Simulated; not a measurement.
# C₂HAlF₂: geometry optimisation

Computed with an electronic-structure code. Level: RKS PBE0-D4/def2-SVPD.

**1. The starting structure**

SMILES `C#[C][Al]([F])[F]`, 6 atoms, charge 0, spin multiplicity 1.

Atoms are counted from 1 here; the program's logs count them from 0.

Bond lengths: C1–C2 1.230 Å, C1–H6 1.083 Å, C2–Al3 1.885 Å, Al3–F4 1.679 Å, Al3–F5 1.679 Å. Angles: C2–C1–H6 179.9°, C1–C2–Al3 179.9°, C2–Al3–F4 121.0°, C2–Al3–F5 121.0°, F4–Al3–F5 117.9°.

As a file:

```xyz
6

C    -1.02154    0.68395    1.39206
C    -0.34368    0.22703    0.47247
Al    0.69158   -0.47303   -0.93836
F     0.67895   -2.11529   -1.28961
F     1.65450    0.52646   -1.88393
H    -1.61772    1.08689    2.20097
```

**2. Relaxation**

Contents of input.yaml:

```yaml
crystal:
  periodic: [false, false, false]
  atoms:
    - { symbol: C, position_ang: [-1.021536, 0.683946, 1.392055] }
    - { symbol: C, position_ang: [-0.343682, 0.227028, 0.472467] }
    - { symbol: Al, position_ang: [0.691584, -0.473031, -0.938361] }
    - { symbol: F, position_ang: [0.678955, -2.115288, -1.289609] }
    - { symbol: F, position_ang: [1.654501, 0.526458, -1.883927] }
    - { symbol: H, position_ang: [-1.617722, 1.086887, 2.200974] }
basis:
  gaussian: { orbitals: def2-SVPD }
hamiltonian:
  xc: pbe0
  dispersion: d4
output:
  forces: true
relax:
  f_tol: 0.003
  max_steps: 120
```

Launch:

```bash
$ dft run input.yaml --threads 1 --pin off --max-ram 2560MiB --backend cpu --events-out ev --progress --plain --runs-dir out
```

Q: Estimate wall time and peak memory on 1 thread of AMD EPYC 7R43 (Zen 3), shared host.

About 54 s, with a peak of 0.23 GiB.
